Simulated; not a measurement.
# NaTa4F: from a guess to a relaxed structure

Aim: relax a trial structure of NaTa4F and see where it ends.

Computed with an electronic-structure code (DFT PBE, scalar-relativistic, plane waves, PAW, unless a step's input says otherwise).

### 1 The starting structure

Symmetry: P-43m, No. 215, cubic system. Conventional cell: a = 4.847 Å, b = 4.847 Å, c = 4.847 Å, α = 90.00°, β = 90.00°, γ = 90.00°. Around Na (site symmetry -43m) lie 4 Ta at 2.60 Å. Around Ta (site symmetry 3m) lie 1 F at 1.59 Å. F (site symmetry -43m) is surrounded by 4 Ta at 1.59 Å.

Coordinates:

```cif
data_structure
_symmetry_space_group_name_H-M 'P 1'
_symmetry_Int_Tables_number 1
_cell_length_a 4.8468
_cell_length_b 4.8468
_cell_length_c 4.8468
_cell_angle_alpha 90.000
_cell_angle_beta 90.000
_cell_angle_gamma 90.000
_cell_volume 113.86
loop_
_atom_site_label
_atom_site_type_symbol
_atom_site_fract_x
_atom_site_fract_y
_atom_site_fract_z
_atom_site_occupancy
Na1 Na 0.50000 0.50000 0.50000 1
Ta1 Ta 0.18986 0.18986 0.18986 1
Ta2 Ta 0.81014 0.81014 0.18986 1
Ta3 Ta 0.81014 0.18986 0.81014 1
Ta4 Ta 0.18986 0.81014 0.81014 1
F1 F 0.00000 0.00000 0.00000 1
```

The cell is invented: random cell by space group and Wyckoff sites (P-43m, No. 215). The dimensions are guesses.

### 2 A first look at the guess

The input, input.yaml:

```yaml
crystal:
  lattice:
    - [4.84681497, 0.0, 0.0]
    - [0.0, 4.84681497, 0.0]
    - [0.0, 0.0, 4.84681497]
  atoms:
    - { symbol: Na, position: [0.5, 0.5, 0.5] }
    - { symbol: Ta, position: [0.18986234, 0.18986234, 0.18986234] }
    - { symbol: Ta, position: [0.81013766, 0.81013766, 0.18986234] }
    - { symbol: Ta, position: [0.81013766, 0.18986234, 0.81013766] }
    - { symbol: Ta, position: [0.18986234, 0.81013766, 0.81013766] }
    - { symbol: F, position: [0.0, 0.0, 0.0] }
basis:
  ecutwfc: 420
kpoints:
  mp_grid: { grid: [4, 4, 4] }
hamiltonian:
  xc: pbe
scf:
  occupations: { method: gaussian, width: 0.1 }
  lower_state_search: "off"
output:
  forces: true
  stress: true
  eigenvalues: true
```

Command:

```bash
$ dft run input.yaml --threads 1 --pin off --max-ram 2560MiB --backend cpu --events-out ev --progress --plain --runs-dir out
```

The log of the run, shortened:

```text
Warning: RAYON_NUM_THREADS=1 ignored (pool sized by the plan → 1); use --threads N
[...]
Pseudopotentials: kind: paw
Pseudopotential: Na, paw, valence charge 9, recommended cutoff 420 eV (normal), Na.paw
Pseudopotential: Ta, paw, valence charge 13, recommended cutoff 420 eV (normal), Ta.paw
Pseudopotential: F, paw, valence charge 7, recommended cutoff 420 eV (normal), F.paw
Functional definition: PBE
[...]
Crystal: 6 atoms, lattice volume = 113.860 Å³
Basis set: ecut = 420 eV, 2205 PW (Γ), exchange–correlation on 72×72×72 points (8 copies of the dense FFT grid, shifted against one another)
Bands: 41, of which v1, the nominal top of the filled ones, is band 34 counted from 1 (33 counted from 0)
Symmetry: 24 space group operations
[...]
SCF converged after 9 iterations
Free energy (F): -41996.148374 eV
[...]
E sigma→0 (E₀):  -41996.134295 eV
Entropy (-TS):   -0.028159 eV (-4.693 meV/atom)
Fermi energy:    13.245471 eV
[...]
--- Forces (eV/Å), atoms counted from 1 ---
  atom   1  Na     0.00000000     0.00000000     0.00000000
  atom   2  Ta    14.30956864    14.30956864    14.30956864
  atom   3  Ta   -14.30956864   -14.30956864    14.30956864
  atom   4  Ta   -14.30956864    14.30956864   -14.30956864
  atom   5  Ta    14.30956864   -14.30956864   -14.30956864
  atom   6  F      0.00000000     0.00000000    -0.00000000
[...]
--- Stress (GPa, compression-positive) ---
       69.743292      -0.000000      -0.000000
        0.000000      69.743292       0.000000
       -0.000000       0.000000      69.743292
  P = ⅓ Tr σ = 69.7433 GPa (697.433 kbar)
--- Band table (eV; the first three rows and the last of 10) ---
[...]
```

Wall time 4.6 s (1 thread of Arm Neoverse V2, shared host); peak memory 0.32 GiB.

Read-out: pressure 69.7 GPa, largest force 24.78 eV/Å, gap on this mesh none (metal). A cheap, loose relaxation comes first.

### 3 Spin check on a coarse mesh

The input, input.yaml:

```yaml
crystal:
  lattice:
    - [4.84681497, 0.0, 0.0]
    - [0.0, 4.84681497, 0.0]
    - [0.0, 0.0, 4.84681497]
  atoms:
    - { symbol: Na, position: [0.5, 0.5, 0.5] }
    - { symbol: Ta, position: [0.18986234, 0.18986234, 0.18986234], spin: 1.0 }
    - { symbol: Ta, position: [0.81013766, 0.81013766, 0.18986234], spin: 1.0 }
    - { symbol: Ta, position: [0.81013766, 0.18986234, 0.81013766], spin: 1.0 }
    - { symbol: Ta, position: [0.18986234, 0.81013766, 0.81013766], spin: 1.0 }
    - { symbol: F, position: [0.0, 0.0, 0.0] }
basis:
  ecutwfc: 420
kpoints:
  mp_grid: { grid: [4, 4, 4] }
hamiltonian:
  xc: pbe
scf:
  occupations: { method: gaussian, width: 0.1 }
  lower_state_search: "off"
output:
  forces: true
  stress: true
  eigenvalues: true
  populations: true
magnetization:
  spin_polarized: true
```

Command:

```bash
$ dft run input.yaml --threads 1 --pin off --max-ram 2560MiB --backend cpu --events-out ev --progress --plain --runs-dir out
```

The log of the run, shortened:

```text
[...]
SCF converged after 15 iterations
Magnetization: 0.0000 μB (34.0000 up, 34.0000 down)
Absolute magnetization: 0.0000 μB (∫|ρ↑−ρ↓|, with the PAW one-centre terms)
Spin contamination: 0.0000 ħ² per cell (⟨S²⟩ above its minimum at these occupations)
[...]
       -0.000000       0.000000      69.743029
  P = ⅓ Tr σ = 69.7430 GPa (697.430 kbar)
--- Band table (eV; the first three rows and the last of 20) ---
[...]
--- Löwdin populations: 6 sites ---
  site symbol       q [e]    m [muB]
     0     Na      8.7550     0.0000
     1     Ta     12.9700     0.0000
     2     Ta     12.9700     0.0000
     3     Ta     12.9700     0.0000
     4     Ta     12.9700     0.0000
     5      F      6.7159     0.0000
  spilling = 0.009544 (of n_electrons = 68.000000)
```

It took 16 s on 1 thread of Arm Neoverse V2, shared host; peak memory 0.37 GiB.

By site:

```csv
atom,Löwdin electrons
Na1,8.75
Ta2,12.97
Ta3,12.97
Ta4,12.97
Ta5,12.97
F6,6.72
```

The Löwdin counts miss 0.65 of the 68 electrons, which the atomic orbitals do not span, so they are no charges.

The same cell is solved with trial moments on Ta. The largest site moment that stays is 0.00 μB and the cell's total 0.00 μB. The workflow keeps spin only above 0.25 μB on a site, so the next run goes without spin.

(Part 1 of 3 ends here.)
